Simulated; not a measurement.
# C2HCl2Si: vertical spin-state energies, by script

Which spin state of C2HCl2Si lies lowest at this geometry? Aim: vertical spin-state energies, for C2HCl2Si, run from a script. SMILES: C#C[Si](Cl)Cl.

Computed with an electronic-structure code, driven from Python. Level of theory: CAM-B3LYP/def2-SVPD.

## 1. The structure

Bond lengths: C1–C2 1.227 Å, C2–Si3 1.895 Å, Si3–Cl4 1.974 Å, Si3–Cl5 2.029 Å, C1–H6 1.054 Å. Angles: C1–C2–Si3 177.8°, C2–C1–H6 172.4°, C2–Si3–Cl4 107.4°, C2–Si3–Cl5 109.0°, Cl4–Si3–Cl5 107.4°.

Input file c2hcl2si.xyz:

```xyz
6

C     1.37400    0.44160    1.13350
C     0.61480    0.04370    0.25510
Si   -0.52230   -0.63290   -1.10160
Cl   -1.90400   -1.73220   -0.21940
Cl   -1.46630    0.91880   -2.00640
H     1.94580    0.89700    1.89270
```

## 2. Script

Input file c2hcl2si_spin.py:

```python
"""Vertical spin-state energies of C2HCl2Si."""

import dft as az

c2hcl2si = az.Crystal.molecule_from_extxyz("c2hcl2si.xyz")

setup = (
    c2hcl2si.calculation()
    .basis(gaussian="def2-SVPD")  # atom-centred Gaussian functions
    .functional("cam_b3lyp")
)
found = {}
for unpaired in [1, 3, 5]:
    rep = setup.spin("collinear", total=unpaired).run(threads=1, backend="cpu").report
    s = unpaired / 2
    found[unpaired] = rep["free_energy_ev"]
    print(f"2S+1 = {unpaired + 1}: E = {found[unpaired]:.5f} eV, <S^2> = {abs(rep['mean_field']['state']['spin_squared']):.3f} (pure state {s * (s + 1):.2f})")
lowest = min(found, key=found.get)
for unpaired, e in found.items():
    print(f"multiplicity {unpaired + 1}: {96.485332 * (e - found[lowest]):.1f} kJ/mol above the lowest")
```

## 3. The input behind the calls

The package turns the script's settings into the engine's input (first run):

```yaml
crystal:
  periodic: [false, false, false]
  atoms:
    - { symbol: C, position_ang: [1.374, 0.4416, 1.1335] }
    - { symbol: C, position_ang: [0.6148, 0.0437, 0.2551] }
    - { symbol: Si, position_ang: [-0.5223, -0.6329, -1.1016] }
    - { symbol: Cl, position_ang: [-1.904, -1.7322, -0.2194] }
    - { symbol: Cl, position_ang: [-1.4663, 0.9188, -2.0064] }
    - { symbol: H, position_ang: [1.9458, 0.897, 1.8927] }
basis:
  gaussian:
    orbitals: def2-SVPD
hamiltonian:
  xc: cam_b3lyp
magnetization:
  spin_polarized: true
  initial_magnetization: 1.0
```

## 4. The run

Command:

```sh
$ python c2hcl2si_spin.py
```

The program printed:

```text
2S+1 = 2: E = -35000.74003 eV, <S^2> = 0.753 (pure state 0.75)
2S+1 = 4: E = -34995.83002 eV, <S^2> = 3.758 (pure state 3.75)
2S+1 = 6: E = -34990.75082 eV, <S^2> = 8.766 (pure state 8.75)
multiplicity 2: 0.0 kJ/mol above the lowest
multiplicity 4: 473.7 kJ/mol above the lowest
multiplicity 6: 963.8 kJ/mol above the lowest
```

Wall time 54 s (1 thread of Arm Neoverse V1, shared host); peak memory 0.61 GiB.

## 5. What changed from run to run

The engine's inputs for the other runs:

Run 2, against run 1:

```diff
@@ -17 +17 @@
-  initial_magnetization: 1.0
+  initial_magnetization: 3.0
```

Run 3, against run 1:

```diff
@@ -17 +17 @@
-  initial_magnetization: 1.0
+  initial_magnetization: 5.0
```

## 6. The runs side by side

From the records of these 3 runs:

```csv
run,2S+1,energy from run 1 (eV),<S²>,SCF cycles,CPU time (s)
1,2,0.0000,0.75,23,12
2,4,4.9100,3.76,53,30
3,6,9.9892,8.77,23,11
```

## 7. Results

| quantity | value |
| --- | --- |
| runs compared | 3 |
| lowest | run 1 (2S+1 = 2) |
| next above it by | 4.910 eV |

In words: In order: multiplicity 2 (+0.00 eV), multiplicity 4 (+4.91 eV) and multiplicity 6 (+9.99 eV), all at the one geometry. Caveats:
- The geometry is a force-field or estimated start, not a minimum of this method, and the basis set is short of its limit. All parts are taken at fixed geometry, without zero-point energy.
- The species is open-shell (spin multiplicity 2).
